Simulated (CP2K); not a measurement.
# AM1 run of CH4BFOS (SMILES FBOCS)

We compute a single-point energy of CH4BFOS. 

Program for the calculation: CP2K 2026.2.

3 further runs of the same task are left out: 3 set aside as unsound or not needed.

## 1. The structure to begin with

CH4BFOS has 9 atoms, charge 0, and is taken as a singlet. SMILES: `FBOCS`. Geometry: relaxed at GFN2-xTB. This is one conformer, not always the lowest.

Bond lengths: F1–B2 1.335 Å, B2–O3 1.325 Å, O3–C4 1.400 Å, C4–S5 1.826 Å, B2–H6 1.166 Å, C4–H7 1.093 Å, C4–H8 1.092 Å, S5–H9 1.331 Å. Some angles: F1–B2–O3 120.6°, B2–O3–C4 124.6°, O3–C4–S5 112.7°, F1–B2–H6 119.4°, O3–B2–H6 120.0°, O3–C4–H7 111.5°, O3–C4–H8 108.0°, S5–C4–H7 108.0°, S5–C4–H8 105.7°, C4–S5–H9 95.9°.

## 2. A single-point energy at AM1

molecule.inp reads:

```
&FORCE_EVAL
   METHOD QS
   &DFT
      &QS
         METHOD AM1
         EPS_DEFAULT 1.0E-10
         &SE
            &COULOMB
               CUTOFF [angstrom] 50
               RC_RANGE [angstrom] 0
            &END COULOMB
            &EXCHANGE
               CUTOFF [angstrom] 50
               RC_RANGE [angstrom] 0
            &END EXCHANGE
         &END SE
      &END QS
      &POISSON
         PERIODIC NONE
         POISSON_SOLVER ANALYTIC
      &END POISSON
      &SCF
         SCF_GUESS ATOMIC
         EPS_SCF 1.0E-07
         MAX_SCF 25
         &OT
            MINIMIZER DIIS
            PRECONDITIONER FULL_ALL
            STEPSIZE 0.5
         &END OT
         &OUTER_SCF
            EPS_SCF 1.0E-07
            MAX_SCF 2
         &END OUTER_SCF
      &END SCF
      &PRINT
         &MOMENTS
            PERIODIC F
            REFERENCE COM
            MAX_MOMENT 1
         &END MOMENTS
         &MO_CUBES
            NLUMO 1
            NHOMO -1
            WRITE_CUBE F
         &END MO_CUBES
         &HIRSHFELD OFF
         &END HIRSHFELD
      &END PRINT
   &END DFT
   &SUBSYS
      &CELL
         ABC 16.1 13.9 14.7
         PERIODIC NONE
      &END CELL
      &COORD
         SCALED T
         F    0.43539876   0.43006763   0.51401667
         B    0.43479752   0.52020791   0.54538401
         O    0.50523913   0.56490576   0.56505068
         C    0.58438882   0.52455540   0.55498129
         S    0.61963478   0.52352230   0.43689898
         H    0.37147453   0.55942230   0.55592551
         H    0.58641615   0.45068489   0.58045612
         H    0.62852547   0.56993237   0.59156565
         H    0.56610186   0.45706115   0.40843435
      &END COORD
   &END SUBSYS
&END FORCE_EVAL

&GLOBAL
   PROJECT_NAME molecule
   RUN_TYPE ENERGY
   PRINT_LEVEL MEDIUM
&END GLOBAL
```

Launch:

```sh
$ OMP_NUM_THREADS=1 cp2k.psmp -i molecule.inp > molecule.out 2>&1
```

Output:

```text
CP2K| version string:                                       CP2K version 2026.2
[...]
 GLOBAL| Method name                                                        CP2K
[...]
 GLOBAL| Run type                                                         ENERGY
[...]
                             - Atoms:                                          9
[...]
                             - Spherical basis functions:                     24
[...]
 Number of electrons:                                                         30
[...]
     1 OT DIIS     0.50E+00    0.0     0.32650475       -40.0316745461 -4.00E+01
[...]
    11 OT DIIS     0.50E+00    0.0     0.00000007       -46.1331910115 -2.47E-12
  *** SCF run converged in    11 steps ***
  Core-core repulsion energy [eV]:                           2199.04412760694640
  Core Hamiltonian energy [eV]:                             -2050.84237347507087
  Two-electron integral energy [eV]:                        -2807.09944654521405
  Electronic energy [eV]:                                   -3454.39209674767790
  Total energy [eV]:                                        -1255.34796914073149
  Atomic reference energy [eV]:                              1248.85473482299562
  Heat of formation [kcal/mol]:                              -149.73755243155637
[...]
 SE_DIPOLE| Moment [Debye]          0.56169854       0.79377552      -1.19210140
 SE_DIPOLE| Derivative [a.u.]       0.00000000       0.00000000       0.00000000
 *** WARNING in qs_scf_post_se.F:140 :: Printing of MO cube files not ***
 *** implemented for Semi-Empirical method.                           ***
 ENERGY| Total FORCE_EVAL ( QS ) energy [hartree]            -46.133191011462237
[...]
```

Wall time 0.78 s (1 thread of Arm Neoverse N1, shared host); peak memory 0.14 GiB.

## 3. Summary of results

Level: AM1.

```
         quantity            value
     total energy     -46.13319 Eh
    dipole moment           1.54 D
heat of formation  -149.7 kcal/mol
```
